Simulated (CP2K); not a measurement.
# C3H5FGe (SMILES FC1=C[CH]1[GeH3]): PM6

Aim: the vertical ionisation energy of C3H5FGe at PM6, from 2 runs. 

The calculation is run with CP2K 2026.2.

4 further runs of the same task are left out: 2 that didn't finish, 2 set aside as unsound or not needed.

## 1. Starting point

C3H5FGe: 10 atoms, total charge 0, spin state singlet. SMILES: `FC1=C[CH]1[GeH3]`. The coordinates come from a PBE0-D4/def2-TZVP relaxation.

Bond lengths: F1–C2 1.305 Å, C2–C3 1.278 Å, C2–C4 1.464 Å, C3–C4 1.562 Å, C4–Ge5 1.962 Å, C3–H6 1.074 Å, C4–H7 1.095 Å, Ge5–H8 1.539 Å, Ge5–H9 1.540 Å, Ge5–H10 1.540 Å. Some angles: F1–C2–C3 148.7°, F1–C2–C4 142.3°, C3–C2–C4 69.0°, C2–C3–C4 61.1°, C2–C4–C3 49.8°, C2–C4–Ge5 122.6°, C3–C4–Ge5 120.9°, C2–C3–H6 155.1°, C4–C3–H6 143.7°, C2–C4–H7 117.7°.

## 2. A single-point energy at PM6

The input, gas.inp:

```
&GLOBAL
    PROJECT gas
    RUN_TYPE ENERGY
    PRINT_LEVEL MEDIUM
&END GLOBAL

&FORCE_EVAL
    METHOD Quickstep
    &DFT
        &QS
            METHOD PM6
            EPS_DEFAULT 1.0E-10
            &SE
                &COULOMB
                    CUTOFF [angstrom] 50
                    RC_RANGE [angstrom] 0
                &END COULOMB
                &EXCHANGE
                    CUTOFF [angstrom] 50
                    RC_RANGE [angstrom] 0
                &END EXCHANGE
            &END SE
        &END QS
        &POISSON
            PERIODIC NONE
            POISSON_SOLVER ANALYTIC
        &END POISSON
        ! SCF settings
        &SCF
            SCF_GUESS ATOMIC
            EPS_SCF 1.0E-06
            MAX_SCF 150
            ADDED_MOS 8
            &DIAGONALIZATION
                ALGORITHM STANDARD
            &END DIAGONALIZATION
            &MIXING
                METHOD DIRECT_P_MIXING
                ALPHA 0.4
            &END MIXING
        &END SCF
        ! extra output
        &PRINT
            &MOMENTS
                PERIODIC F
                REFERENCE COM
                MAX_MOMENT 1
            &END MOMENTS
            &MO ON
                ENERGIES T
                OCCUPATION_NUMBERS T
                NDIGITS 6
                &EACH
                    QS_SCF 0
                &END EACH
                ADD_LAST NUMERIC
            &END MO
            &HIRSHFELD OFF
            &END HIRSHFELD
        &END PRINT
    &END DFT
    ! atoms, cell and kinds
    &SUBSYS
        &CELL
            ABC 12.8 14.6 12.9
            PERIODIC NONE
        &END CELL
        &COORD
            SCALED T
            F    0.38995703   0.37831507   0.61394574
            C    0.45558984   0.39843836   0.53997674
            C    0.54001172   0.37978082   0.49155039
            C    0.47518359   0.46528082   0.45761240
            Ge   0.52548828   0.58971918   0.48579845
            H    0.61004297   0.34164384   0.47611628
            H    0.42980078   0.45899315   0.38605426
            H    0.58426953   0.58913699   0.58987597
            H    0.43428516   0.65835616   0.49130233
            H    0.60041016   0.62101370   0.39931783
        &END COORD
    &END SUBSYS
&END FORCE_EVAL
```

Run with:

```
$ OMP_NUM_THREADS=1 cp2k.psmp -i gas.inp > gas.out 2>&1
```

What it wrote:

```text
CP2K| version string:                                       CP2K version 2026.2
[...]
 GLOBAL| Method name                                                        CP2K
[...]
 GLOBAL| Run type                                                         ENERGY
[...]
                             - Atoms:                                         10
[...]
                             - Spherical basis functions:                     25
[...]
 Number of electrons:                                                         28
[...]
     1 P_Mix/Diag. 0.40E+00    0.0     0.74407581       -29.6912437755 -2.97E+01
[...]
    18 DIIS/Diag.  0.14E-06    0.0     0.00000052       -36.1315202337 -2.84E-12
  *** SCF run converged in    18 steps ***
  Core-core repulsion energy [eV]:                           1879.41237278046015
  Core Hamiltonian energy [eV]:                             -1587.37831051291005
  Two-electron integral energy [eV]:                        -2550.44545733480800
  Electronic energy [eV]:                                   -2862.60103918031427
  Total energy [eV]:                                         -983.18866639985401
  Atomic reference energy [eV]:                               984.89820334548597
  Heat of formation [kcal/mol]:                                39.42286162860959
[...]
 SE_DIPOLE| Moment [Debye]         -0.70299589      -0.52182246       0.53943624
 SE_DIPOLE| Derivative [a.u.]       0.00000000       0.00000000       0.00000000
 ENERGY| Total FORCE_EVAL ( QS ) energy [hartree]            -36.131520233689443
[...]
```

Run time: 1.4 s. Hardware: 1 thread of Intel Xeon Platinum 8259CL at 2.50GHz (Skylake/Cascade Lake), shared host; peak memory 0.19 GiB.

## 3. The doublet cation, same level

The input, gas.inp:

```
&GLOBAL
 PROJECT gas
 RUN_TYPE ENERGY
 PRINT_LEVEL MEDIUM
&END
&FORCE_EVAL
 METHOD QUICKSTEP
 &DFT
  CHARGE 1
  MULTIPLICITY 2
  UKS T
  ! Quickstep
  &QS
   METHOD PM6
   EPS_DEFAULT 1.0E-10
   &SE
    &COULOMB
     CUTOFF [angstrom] 50
     RC_RANGE [angstrom] 0
    &END
    &EXCHANGE
     CUTOFF [angstrom] 50
     RC_RANGE [angstrom] 0
    &END
   &END
  &END
  ! no periodic images
  &POISSON
   PERIODIC NONE
   POISSON_SOLVER ANALYTIC
  &END
  &SCF
   SCF_GUESS ATOMIC
   EPS_SCF 1.0E-06
   MAX_SCF 50
   &OT
    MINIMIZER DIIS
    PRECONDITIONER FULL_ALL
   &END
   &OUTER_SCF
    EPS_SCF 1.0E-06
    MAX_SCF 5
   &END
  &END
  &PRINT
   &MOMENTS
    PERIODIC F
    REFERENCE COM
    MAX_MOMENT 1
   &END
   &MO_CUBES
    NLUMO 3
    NHOMO -1
    WRITE_CUBE F
   &END
   &HIRSHFELD OFF
   &END
  &END
 &END
 &SUBSYS
  ! box in angstrom
  &CELL
   ABC 12.8 14.6 12.9
   PERIODIC NONE
  &END
  &COORD
   SCALED T
   F    0.38995703   0.37831507   0.61394574
   C    0.45558984   0.39843836   0.53997674
   C    0.54001172   0.37978082   0.49155039
   C    0.47518359   0.46528082   0.45761240
   Ge   0.52548828   0.58971918   0.48579845
   H    0.61004297   0.34164384   0.47611628
   H    0.42980078   0.45899315   0.38605426
   H    0.58426953   0.58913699   0.58987597
   H    0.43428516   0.65835616   0.49130233
   H    0.60041016   0.62101370   0.39931783
  &END
 &END
&END
```

Run with:

```
$ OMP_NUM_THREADS=1 cp2k.psmp -i gas.inp > gas.out 2>&1
```

What it wrote:

```text
CP2K| version string:                                       CP2K version 2026.2
[...]
 GLOBAL| Method name                                                        CP2K
[...]
 GLOBAL| Run type                                                         ENERGY
[...]
                             - Atoms:                                         10
[...]
                             - Spherical basis functions:                     25
[...]
 Number of electrons:                                                         14
[...]
     1 OT DIIS     0.15E+00    0.0     0.18189846       -29.9253745860 -2.99E+01
[...]
    13 OT DIIS     0.15E+00    0.0     0.00000087       -35.7841343825 -9.67E-10
  *** SCF run converged in    13 steps ***
  Core-core repulsion energy [eV]:                           1879.41237278046015
  Core Hamiltonian energy [eV]:                             -1550.62412759397967
  Two-electron integral energy [eV]:                        -2605.04812368859757
  Electronic energy [eV]:                                   -2853.14818943827822
  Total energy [eV]:                                         -973.73581665781842
  Atomic reference energy [eV]:                               984.89820334548597
  Heat of formation [kcal/mol]:                               257.41077252371883
[...]
 SE_DIPOLE| Moment [Debye]         -0.50091757       3.55324953       0.89302400
 SE_DIPOLE| Derivative [a.u.]       0.00000000       0.00000000       0.00000000
 *** WARNING in qs_scf_post_se.F:140 :: Printing of MO cube files not ***
 *** implemented for Semi-Empirical method.                           ***
 ENERGY| Total FORCE_EVAL ( QS ) energy [hartree]            -35.784134382537367
[...]
```

Wall time 2.8 s (1 thread of Intel Xeon Platinum 8259CL at 2.50GHz (Skylake/Cascade Lake), shared host); peak memory 0.19 GiB.

## 4. Summary of results

At PM6:

```
                                          quantity           value
                     singlet C3H5FGe: total energy    -36.13152 Eh
                    singlet C3H5FGe: dipole moment          1.03 D
                      singlet C3H5FGe: HOMO energy        -9.91 eV
                      singlet C3H5FGe: LUMO energy         0.63 eV
                    singlet C3H5FGe: HOMO–LUMO gap        10.54 eV
                singlet C3H5FGe: heat of formation   39.4 kcal/mol
                      doublet cation: total energy    -35.78413 Eh
                 doublet cation: heat of formation  257.4 kcal/mol
vertical ionisation energy (to the doublet cation)        9.453 eV
```

In words: Removing an electron at fixed nuclei costs 9.45 eV (912 kJ/mol).
